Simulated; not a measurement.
# Hf2H3: a trial structure relaxed, part 3 of 3

Where does Hf2H3 go from the start given, tetradymite type (R-3m, No. 166)?

DFT PBE, scalar-relativistic, plane waves, PAW. The steps go on from the part before.

### Step 4. Full relaxation

input.yaml

```yaml
crystal:
  lattice:
    - [1.5493832681, 0.8945368469, 7.3912072412]
    - [-1.5493832681, 0.8945368469, 7.3912072412]
    - [0.0, -1.7890736938, 7.3912072412]
  atoms:
    - { symbol: Hf, position: [0.3940259893, 0.3940259893, 0.3940259893] }
    - { symbol: Hf, position: [0.6059740107, 0.6059740107, 0.6059740107] }
    - { symbol: H, position: [0.0, 0.0, 0.0] }
    - { symbol: H, position: [0.2246848453, 0.2246848453, 0.2246848453] }
    - { symbol: H, position: [0.7753151547, 0.7753151547, 0.7753151547] }
basis:
  ecutwfc: 420
kpoints:
  mp_grid: { grid: [12, 12, 12] }
hamiltonian:
  xc: pbe
scf:
  occupations: { method: gaussian, width: 0.1 }
output:
  forces: true
  stress: true
  eigenvalues: true
relax:
  adjacent_minimum: "off"
  f_tol: 0.01
  max_steps: 80
  cell: { stress_tol: 0.05 }
```

The run is started by

```sh
dft run input.yaml --threads 1 --pin off --max-ram 2560MiB --backend cpu --events-out ev --progress --plain --runs-dir out
```

The program printed:

```text
Warning: RAYON_NUM_THREADS=1 ignored (pool sized by the plan → 1); use --threads N
basis.fft_grid_basis auto: the FFT boxes are laid along the combinations [[1, 0, -1], [0, 1, -1], [0, 0, 1]] of the cell's own vectors, 3.099, 3.099 and 7.605 Å long. The dense box has 24×24×54 points. Along the cell's own vectors, as sized, it would have 54×54×54, 5.06 times as many. Of the 12 symmetry operations that the crystal satisfies within crystal.symmetry.tolerance (time reversal apart; of a slab, those that keep its plane) the dense box along the cell's own vectors carries 12, and the one as laid loses 8 of those. basis.fft_grid_basis: typed keeps the cell's own vectors: state it where this run's energies or levels are differenced outside the engine with another run's, or held beside a run that keeps those vectors.
Engine: dft, aarch64-unknown-linux-gnu
Pseudopotentials: kind: paw
Pseudopotential: Hf, paw, valence charge 26, recommended cutoff 420 eV (normal), Hf.paw
Pseudopotential: H, paw, valence charge 1, recommended cutoff 420 eV (normal), H.paw
Functional definition: PBE
  parameter kappa = 0.804
  parameter beta = 0.06672455060314922
  exchange = pbe_x(kappa = kappa, mu = beta*pi^2/3)
  correlation = pbe_c(beta = beta)
Crystal: 5 atoms, lattice volume = 61.464 Å³
Basis set: ecut = 420 eV, 1201 PW (Γ), FFT grids on a1−a3, a2−a3, a3, exchange–correlation on 48×48×108 points (8 copies of the dense FFT grid, shifted against one another)
Bands: 33, of which v1, the nominal top of the filled ones, is band 28 counted from 1 (27 counted from 0)
Symmetry: 12 space group operations
Space group: R-3m (ITA 166), of the structure as read, at distance tolerance 3.9e-5 Å
k-points: 189 of 1728
Non-local potential: Hf, projectors of the file, l = 0: 3, l = 1: 2, l = 2: 2, l = 3: 3
Non-local potential: H, projectors of the file, l = 0: 2, l = 1: 1
PAW form: soft (Blöchl's): semilocal exchange-correlation on the pseudo side does not see the compensation charge
PAW one-centre angular grid: Hf, 590 points (default); XC on 64 Gauss nodes
PAW one-centre angular grid: H, 110 points (default); XC on 64 Gauss nodes
Initial density: superposition of atomic densities (neutral atoms: chi_scale 0, normalization atom), corrected by the library's trained network
Initial wavefunctions: pseudopotential atomic-orbital guess
Functional: x = pbe(κ = 0.804, μ = 0.2195149727645171), c = pbe(β = 0.06672455060314922)
SCF iter   1: F=—  HF=-31491.048575 eV  |F-HF|=—  |Δ(HF+E_count)|=         —  Δρ=5.12e-3  dr2=2.05e-2  ethr=1.77e-3  ⟨swp⟩=4.7  Hψ=20261  notcnv=0
preconditioner: auto → LDOS  [metal: Δε(μ)=0.005 eV  Ē_g=17.086 eV  σ=0.100 eV  W_gap=0.03  n_scr=24 (ndim 8)  ℏωp=33.8 eV  f_vac=0.151  D(μ)=3.75/eV (n_scr^D=42)  β→1.0]
SCF iter   2: F=—  HF=-31491.046873 eV  |F-HF|=—  |Δ(HF+E_count)|=   1.70e-3  Δρ=1.58e-3  dr2=1.17e-3  ethr=3.73e-5  ⟨swp⟩=2.0  Hψ=8846  notcnv=0
SCF iter   3: F=—  HF=-31491.047587 eV  |F-HF|=—  |Δ(HF+E_count)|=   7.14e-4  Δρ=8.85e-4  dr2=7.90e-4  ethr=2.12e-6  ⟨swp⟩=2.0  Hψ=11288  notcnv=0  defer=1
SCF iter   4: F=—  HF=-31491.047352 eV  |F-HF|=—  |Δ(HF+E_count)|=   2.35e-4  Δρ=3.27e-4  dr2=4.66e-5  ethr=1.44e-6  ⟨swp⟩=2.0  Hψ=11275  notcnv=0  defer=1
SCF iter   5: F=—  HF=-31491.047342 eV  |F-HF|=—  |Δ(HF+E_count)|=   1.05e-5  Δρ=1.26e-4  dr2=7.68e-6  ethr=8.47e-8  ⟨swp⟩=2.0  Hψ=11281  notcnv=0  defer=1
SCF iter   6: F=—  HF=-31491.047342 eV  |F-HF|=—  |Δ(HF+E_count)|=   8.62e-8  Δρ=4.18e-5  dr2=1.33e-6  ethr=1.40e-8  ⟨swp⟩=2.0  Hψ=10895  notcnv=0  defer=1
SCF iter   7: F=-31491.047342 eV  HF=-31491.047342 eV  |F-HF|=6.51e-9  |Δ(HF+E_count)|=   4.86e-7  Δρ=1.27e-5  dr2=9.28e-8  ethr=1.82e-10  ⟨swp⟩=7.1  Hψ=28766  notcnv=0
SCF 1 converged in 7 iterations: F = -31491.047342 eV  dr2 = 9.28e-8
relax step   1: F+E_penalty+E_count = -31491.04734211 eV  Δ(F+E_penalty+E_count) = +0.000e0 eV  max|allowed force component| = 1.724e-1 eV/Å  Δτ_max = 0.0000 Å  P = -0.132 GPa  Ω = 61.464 Å³  (7 SCF iters, dr2 threshold 1.00e-7 eV, accepted)
Crystal: 5 atoms, lattice volume = 62.826 Å³
Basis set: ecut = 420 eV, 1219 PW (Γ), FFT grids on a1−a3, a2−a3, a3, exchange–correlation on 48×48×108 points (8 copies of the dense FFT grid, shifted against one another)
Initial density: handed on by an earlier stage of this run
Initial wavefunctions: those handed on with the density
iter 1 solved again at ethr=9.34e-4 eV; its pass at ethr=3.10e-3 eV (dr2=5.13e-1 eV) is discarded
SCF iter   1: F=—  HF=-31490.859109 eV  |F-HF|=—  |Δ(HF+E_count)|=         —  Δρ=3.07e-2  dr2=5.17e-1  ethr=9.34e-4  ⟨swp⟩=1.0  Hψ=32972  notcnv=0
preconditioner: auto → LDOS  [metal: Δε(μ)=0.109 eV  Ē_g=17.129 eV  σ=0.100 eV  W_gap=0.45  n_scr=24 (ndim 8)  ℏωp=33.5 eV  f_vac=0.214  D(μ)=2.41/eV (n_scr^D=24)  β→1.0]
SCF iter   2: F=—  HF=-31490.739415 eV  |F-HF|=—  |Δ(HF+E_count)|=   1.20e-1  Δρ=8.45e-3  dr2=4.04e-2  ethr=9.34e-4  ⟨swp⟩=3.0  Hψ=13216  notcnv=0
SCF iter   3: F=—  HF=-31490.736370 eV  |F-HF|=—  |Δ(HF+E_count)|=   3.05e-3  Δρ=1.16e-3  dr2=1.07e-3  ethr=7.34e-5  ⟨swp⟩=2.0  Hψ=9287  notcnv=0  defer=23
SCF iter   4: F=—  HF=-31490.736655 eV  |F-HF|=—  |Δ(HF+E_count)|=   2.86e-4  Δρ=7.84e-4  dr2=4.25e-4  ethr=1.95e-6  ⟨swp⟩=2.0  Hψ=11301  notcnv=0  defer=23
SCF iter   5: F=—  HF=-31490.736498 eV  |F-HF|=—  |Δ(HF+E_count)|=   1.57e-4  Δρ=1.57e-4  dr2=1.39e-5  ethr=7.72e-7  ⟨swp⟩=2.0  Hψ=11199  notcnv=0  defer=23
SCF iter   6: F=—  HF=-31490.736496 eV  |F-HF|=—  |Δ(HF+E_count)|=   1.46e-6  Δρ=6.14e-5  dr2=2.71e-6  ethr=2.53e-8  ⟨swp⟩=2.0  Hψ=11295  notcnv=0  defer=23
SCF iter   7: F=-31490.736496 eV  HF=-31490.736496 eV  |F-HF|=2.09e-7  |Δ(HF+E_count)|=   7.36e-7  Δρ=2.45e-5  dr2=2.15e-7  ethr=9.09e-10  ⟨swp⟩=7.0  Hψ=32145  notcnv=0
SCF 2 converged in 7 iterations: F = -31490.736496 eV  dr2 = 2.15e-7
relax step   2: F+E_penalty+E_count = -31490.73649590 eV  Δ(F+E_penalty+E_count) = +3.108e-1 eV  max|allowed force component| = 2.139e0 eV/Å  Δτ_max = 0.1950 Å  P = +6.822 GPa  Ω = 62.826 Å³  energy of the carried Pulay correction = -1.074e-3 eV  (7 SCF iters, dr2 threshold 5.00e-7 eV, rejected (line search))
Crystal: 5 atoms, lattice volume = 61.898 Å³
iter 1 solved again at ethr=9.67e-4 eV; its pass at ethr=3.10e-3 eV (dr2=5.32e-1 eV) is discarded
SCF iter   1: F=—  HF=-31491.168652 eV  |F-HF|=—  |Δ(HF+E_count)|=         —  Δρ=2.83e-2  dr2=5.30e-1  ethr=9.67e-4  ⟨swp⟩=1.0  Hψ=31435  notcnv=0
preconditioner: auto → LDOS  [metal: Δε(μ)=0.013 eV  Ē_g=16.951 eV  σ=0.100 eV  W_gap=0.07  n_scr=24 (ndim 8)  ℏωp=33.7 eV  f_vac=0.153  D(μ)=2.95/eV (n_scr^D=30)  β→1.0]
SCF iter   2: F=—  HF=-31491.055468 eV  |F-HF|=—  |Δ(HF+E_count)|=   1.13e-1  Δρ=8.65e-3  dr2=4.44e-2  ethr=9.64e-4  ⟨swp⟩=3.0  Hψ=12939  notcnv=0
SCF iter   3: F=—  HF=-31491.052871 eV  |F-HF|=—  |Δ(HF+E_count)|=   2.60e-3  Δρ=1.82e-3  dr2=1.60e-3  ethr=8.07e-5  ⟨swp⟩=2.0  Hψ=12294  notcnv=0  defer=65
SCF iter   4: F=—  HF=-31491.051405 eV  |F-HF|=—  |Δ(HF+E_count)|=   1.47e-3  Δρ=8.80e-4  dr2=3.81e-4  ethr=2.91e-6  ⟨swp⟩=2.0  Hψ=11313  notcnv=0  defer=65
SCF iter   5: F=—  HF=-31491.051245 eV  |F-HF|=—  |Δ(HF+E_count)|=   1.60e-4  Δρ=3.22e-4  dr2=5.27e-5  ethr=6.92e-7  ⟨swp⟩=2.0  Hψ=10749  notcnv=0  defer=65
SCF iter   6: F=—  HF=-31491.051243 eV  |F-HF|=—  |Δ(HF+E_count)|=   1.78e-6  Δρ=8.75e-5  dr2=5.61e-6  ethr=9.59e-8  ⟨swp⟩=2.0  Hψ=11287  notcnv=0  defer=65
SCF iter   7: F=—  HF=-31491.051241 eV  |F-HF|=—  |Δ(HF+E_count)|=   1.84e-6  Δρ=2.49e-5  dr2=8.35e-7  ethr=1.02e-8  ⟨swp⟩=2.0  Hψ=10917  notcnv=0  defer=65
SCF iter   8: F=—  HF=-31491.051241 eV  |F-HF|=—  |Δ(HF+E_count)|=   4.10e-9  Δρ=6.44e-6  dr2=2.73e-8  ethr=1.52e-9  ⟨swp⟩=2.0  Hψ=10671  notcnv=0  defer=65
SCF iter   9: F=—  HF=-31491.051241 eV  |F-HF|=—  |Δ(HF+E_count)|=   1.63e-8  Δρ=1.37e-6  dr2=1.41e-9  ethr=4.97e-11  ⟨swp⟩=2.4  Hψ=11206  notcnv=0  defer=65
SCF iter  10: F=-31491.051241 eV  HF=-31491.051241 eV  |F-HF|=2.91e-11  |Δ(HF+E_count)|=  6.18e-11  Δρ=3.27e-7  dr2=3.37e-11  ethr=1.00e-12  ⟨swp⟩=7.1  Hψ=34299  notcnv=0
SCF 3 converged in 10 iterations: F = -31491.051241 eV  dr2 = 3.37e-11
relax step   3: F+E_penalty+E_count = -31491.05124131 eV  Δ(F+E_penalty+E_count) = -3.899e-3 eV  max|allowed force component| = 4.728e-2 eV/Å  Δτ_max = 0.0262 Å  P = +0.073 GPa  Ω = 61.898 Å³  energy of the carried Pulay correction = -3.441e-4 eV  (10 SCF iters, accepted)
[... 12 lines left out ...]
relax step   4: F+E_penalty+E_count = -31491.05163898 eV  Δ(F+E_penalty+E_count) = -3.977e-4 eV  max|allowed force component| = 7.519e-3 eV/Å  Δτ_max = 0.0222 Å  P = +0.113 GPa  Ω = 62.395 Å³  energy of the carried Pulay correction = -7.363e-4 eV  (7 SCF iters, dr2 threshold 1.40e-7 eV, accepted)
[... 10 lines left out ...]
relax step   5: F+E_penalty+E_count = -31491.05160095 eV  Δ(F+E_penalty+E_count) = +3.803e-5 eV  max|allowed force component| = 9.926e-3 eV/Å  Δτ_max = 0.0107 Å  P = +0.080 GPa  Ω = 62.696 Å³  energy of the carried Pulay correction = -9.721e-4 eV  (6 SCF iters, dr2 threshold 1.40e-7 eV, accepted)
[... 10 lines left out ...]
relax step   6: F+E_penalty+E_count = -31491.05146331 eV  Δ(F+E_penalty+E_count) = +1.376e-4 eV  max|allowed force component| = 1.543e-2 eV/Å  Δτ_max = 0.0070 Å  P = -0.026 GPa  Ω = 63.027 Å³  energy of the carried Pulay correction = -1.230e-3 eV  (6 SCF iters, dr2 threshold 1.05e-7 eV, accepted)
[... 10 lines left out ...]
relax step   7: F+E_penalty+E_count = -31491.05147604 eV  Δ(F+E_penalty+E_count) = -1.273e-5 eV  max|allowed force component| = 4.831e-4 eV/Å  Δτ_max = 0.0051 Å  P = +0.019 GPa  Ω = 63.081 Å³  energy of the carried Pulay correction = -1.272e-3 eV  (6 SCF iters, dr2 threshold 1.49e-8 eV, accepted)
Initial wavefunctions: pseudopotential atomic-orbital guess (no wavefunctions were taken with the density)
iter 1 solved again at ethr=6.30e-8 eV; its pass at ethr=3.10e-3 eV (dr2=3.46e-5 eV) is discarded
SCF iter   1: F=—  HF=-31491.052706 eV  |F-HF|=—  |Δ(HF+E_count)|=         —  Δρ=1.33e-4  dr2=5.76e-7  ethr=6.30e-8  ⟨swp⟩=4.0  Hψ=39461  notcnv=0
preconditioner: auto → LDOS  [metal: Δε(μ)=0.003 eV  Ē_g=17.059 eV  σ=0.100 eV  W_gap=0.02  n_scr=24 (ndim 8)  ℏωp=33.4 eV  f_vac=0.177  D(μ)=3.66/eV (n_scr^D=42)  β→1.0]
SCF iter   2: F=—  HF=-31491.052858 eV  |F-HF|=—  |Δ(HF+E_count)|=   1.53e-4  Δρ=3.37e-5  dr2=4.83e-7  ethr=1.05e-9  ⟨swp⟩=3.4  Hψ=14256  notcnv=0
SCF iter   3: F=—  HF=-31491.052857 eV  |F-HF|=—  |Δ(HF+E_count)|=   1.02e-6  Δρ=1.02e-5  dr2=5.10e-8  ethr=8.78e-10  ⟨swp⟩=2.3  Hψ=11761  notcnv=0
SCF iter   4: F=—  HF=-31491.052857 eV  |F-HF|=—  |Δ(HF+E_count)|=   5.93e-8  Δρ=1.04e-6  dr2=5.96e-10  ethr=9.27e-11  ⟨swp⟩=2.0  Hψ=11447  notcnv=0
SCF iter   5: F=—  HF=-31491.052857 eV  |F-HF|=—  |Δ(HF+E_count)|=  3.64e-11  Δρ=3.99e-7  dr2=1.94e-10  ethr=1.08e-12  ⟨swp⟩=2.0  Hψ=11493  notcnv=0
SCF iter   6: F=-31491.052857 eV  HF=-31491.052857 eV  |F-HF|=2.18e-11  |Δ(HF+E_count)|=  5.46e-11  Δρ=9.58e-8  dr2=7.05e-12  ethr=1.00e-12  ⟨swp⟩=4.3  Hψ=28615  notcnv=0
SCF 8 converged in 6 iterations: F = -31491.052857 eV  dr2 = 7.05e-12
relax step   8: F+E_penalty+E_count = -31491.05285703 eV  Δ(F+E_penalty+E_count) = -1.381e-3 eV  max|allowed force component| = 6.117e-4 eV/Å  Δτ_max = 0.0000 Å  P = +0.033 GPa  Ω = 63.081 Å³  stress off target by 3.45e-2 GPa  SCF on the basis re-selected at this cell (its energy is not comparable with the rows above)  (6 SCF iters)
basis re-selected at this cell: Δ(F+E_penalty+E_count) = -1.381e-3 eV, ΔP = +0.014 GPa vs the last step (what re-selecting the basis moved, of the pressure what is left beyond the Pulay correction that the steps carried, after the strain that the cell walked since its last selection, with what the two solves' SCF thresholds leave and, on support functions, any second-order correction that the steps lacked; it is no measure of the basis error at this ecutwfc). This SCF's stress stands 3.45e-2 GPa from its target on what of the cell is left free (relax.cell.stress_tol is 5.00e-2 GPa) and its largest allowed force component is 6.12e-4 eV/Å (relax.f_tol is 1.00e-2 eV/Å): within both
SCF converged after 6 iterations
Free energy (F): -31491.052857 eV
Harris-Foulkes:  -31491.052857 eV  (|F-HF|=2.18e-11)
Internal energy: -31491.034570 eV  (E = F + TS)
E sigma→0 (E₀):  -31491.043714 eV
Entropy (-TS):   -0.018287 eV (-3.657 meV/atom)
Fermi energy:    13.988442 eV
--- Per-component energies (eV) ---
  E_band       = -216.913539
  E_kinetic    = 890.494420
  E_local      = -14781.740719  (includes V_loc(G=0)·N_el)
  E_nonlocal   = -2484.816028
  E_hartree    = 6940.980146
  E_xc         = -627.574129
  E_vxc        = -568.138208  (∫ρ·V_xc dr)
  E_paw        = -13856.026968  (= ΣΔE_a)
  E_vpaw       = 2845.330007  (= ΣTr[D̂ρ^β])
  E_aug_tail   = -0.003544  (compensation charges beyond the density's cutoff)
  E_ewald      = -7572.347747
  E_smearing   = -0.018287  (= −TS)
  E_closure    = -0.000000  (closes the sum)
  Σ components = -31491.052857   (vs F -31491.052857, Δ=0.00e0)
--- Forces (eV/Å), atoms counted from 1 ---
  atom   1  Hf     0.00000000     0.00000000     0.00037791
  atom   2  Hf    -0.00000000    -0.00000000    -0.00037791
  atom   3  H     -0.00000000     0.00000000    -0.00000000
  atom   4  H      0.00000000     0.00000000     0.00061171
  atom   5  H     -0.00000000    -0.00000000    -0.00061171
  max |Σ_I F_I| component: 8.21e-32 eV/Å
--- Stress (GPa, compression-positive) ---
        0.031913       0.000000      -0.000000
        0.000000       0.031913      -0.000000
       -0.000000      -0.000000       0.034531
  P = ⅓ Tr σ = 0.0328 GPa (0.328 kbar)
--- Band table (eV; the first three rows and the last of 189) ---
  k-point 0: bands = ["-47.9139", "-47.8864", "-16.9533", "-16.5499", "-16.2095", "-16.2095", "-16.1663", "-16.1663", "2.0896", "2.0971", "2.1386", "2.1386", "2.1480", "2.1494", "2.1494", "2.1623", "2.1623", "2.1654", "2.1821", "2.1821", "2.2543", "2.2554", "4.5590", "7.1111", "9.1128", "13.1831", "13.4727", "14.9678", "14.9678", "15.4563", "15.4563", "17.6961", "17.6961"]
  k-point 1: bands = ["-47.9098", "-47.8832", "-16.9396", "-16.5508", "-16.2606", "-16.2234", "-16.2208", "-16.1766", "2.0934", "2.0996", "2.1367", "2.1404", "2.1479", "2.1504", "2.1524", "2.1602", "2.1624", "2.1685", "2.1790", "2.1819", "2.2492", "2.2500", "4.7558", "7.2847", "9.0326", "13.1536", "13.6292", "14.6528", "15.1106", "15.1672", "15.6614", "17.5313", "17.5494"]
  k-point 2: bands = ["-47.8988", "-47.8746", "-16.9022", "-16.5637", "-16.3910", "-16.3630", "-16.2605", "-16.2053", "2.1022", "2.1066", "2.1323", "2.1442", "2.1449", "2.1516", "2.1560", "2.1640", "2.1642", "2.1714", "2.1774", "2.1811", "2.2356", "2.2365", "5.3044", "7.7188", "8.8525", "13.0796", "13.9546", "14.0501", "14.4688", "15.7084", "16.2351", "17.2348", "17.2382"]
  k-point 188: bands = ["-47.9138", "-47.8864", "-16.9519", "-16.5515", "-16.2095", "-16.2095", "-16.1662", "-16.1662", "2.0898", "2.0969", "2.1386", "2.1386", "2.1479", "2.1494", "2.1494", "2.1623", "2.1623", "2.1655", "2.1822", "2.1822", "2.2543", "2.2554", "4.6765", "6.6793", "9.8498", "11.8818", "14.4225", "14.9625", "14.9625", "15.4630", "15.4630", "17.6706", "17.6706"]
--- Relaxed structure (7 steps of the walk, 6 accepted, 1 SCFs on fresh bases) ---
  F+E_penalty+E_count = -31491.05285703 eV   max|allowed force component| = 6.117e-4 eV/Å   (the final SCF, on the basis selected at the relaxed cell)
  cell:  # Å, volume = 63.0808 Å³
    - [1.5532458093623298, 0.8967668861529983, 7.547901146734851]
    - [-1.5532458093623298, 0.8967668861529983, 7.547901146734851]
    - [2.689846143962154e-35, -1.7935337723059979, 7.547901146734851]
  atoms:
    - { symbol: Hf, position: [0.39192722787141226, 0.39192722787141226, 0.3919272278714123] }
    - { symbol: Hf, position: [0.6080727721285877, 0.6080727721285877, 0.6080727721285876] }
    - { symbol: H, position: [-3.129346207129521e-20, -3.1293462071295254e-20, -3.1293462071294995e-20] }
    - { symbol: H, position: [0.22780449785663773, 0.22780449785663773, 0.22780449785663776] }
    - { symbol: H, position: [0.7721955021433623, 0.7721955021433623, 0.7721955021433623] }
```

Wall time 3.1 min (1 thread of Arm Neoverse V1, shared host); peak memory 0.56 GiB.

Relaxation path:

| step | energy from step 1 (eV/cell) | largest force component (eV/Å) | pressure (GPa) | volume (Å³) |
| --- | --- | --- | --- | --- |
| 1 | 0.0000 | 0.1724 | -0.13 | 61.46 |
| 2 | 0.3108 | 2.1385 | 6.82 | 62.83 |
| 3 | -0.0039 | 0.0473 | 0.07 | 61.90 |
| 4 | -0.0043 | 0.0075 | 0.11 | 62.40 |
| 5 | -0.0043 | 0.0099 | 0.08 | 62.70 |
| 6 | -0.0041 | 0.0154 | -0.03 | 63.03 |
| 7 | -0.0041 | 0.0005 | 0.02 | 63.08 |
| 8 | -0.0055 | 0.0006 | 0.03 | 63.08 |

Step 1 is the start. Step 8 repeats the geometry before it on a plane-wave basis chosen anew for that cell, so its energy need not be comparable with the rows above. Step 2 was tried and not accepted.

Lengths and angles in the start's conventional setting:

|  | before | after | change |
| --- | --- | --- | --- |
| a (Å) | 3.099 | 3.106 | +0.2 % |
| b (Å) | 3.099 | 3.106 | +0.2 % |
| c (Å) | 22.174 | 22.644 | +2.1 % |
| volume (Å³/atom) | 12.29 | 12.62 | +2.6 % |
| shortest distance (Å) | 2.081 | 2.085 | +0.2 % |
| space group (0.01 Å) | R-3m | R-3m | same |

Forces and stress were held to the start's 12 operations: a distortion of lower symmetry was not tested.

### Step 5. Results

What follows sums up all 3 parts. Changes of volume or cell count from the first structure of part 1.

Formation energies count from the elements, computed with the same settings in runs not shown here.

```
                          quantity                                                                        value
               cell (conventional)  a = 3.106 Å, b = 3.106 Å, c = 22.644 Å, α = 90.00°, β = 90.00°, γ = 120.00°
                       space group                                                               R-3m (No. 166)
                            volume                                                                12.62 Å³/atom
                   gap on the mesh                                                                 none (metal)
formation energy from the elements                                                               -0.141 eV/atom
```

In words: The space group stayed R-3m, and from the first guess the volume went from 11.63 to 12.62 Å³/atom. With -0.14 eV/atom it lies under the elements, which doesn't yet make it stable against other compounds of them. The runs treat Hf without spin-orbit coupling.
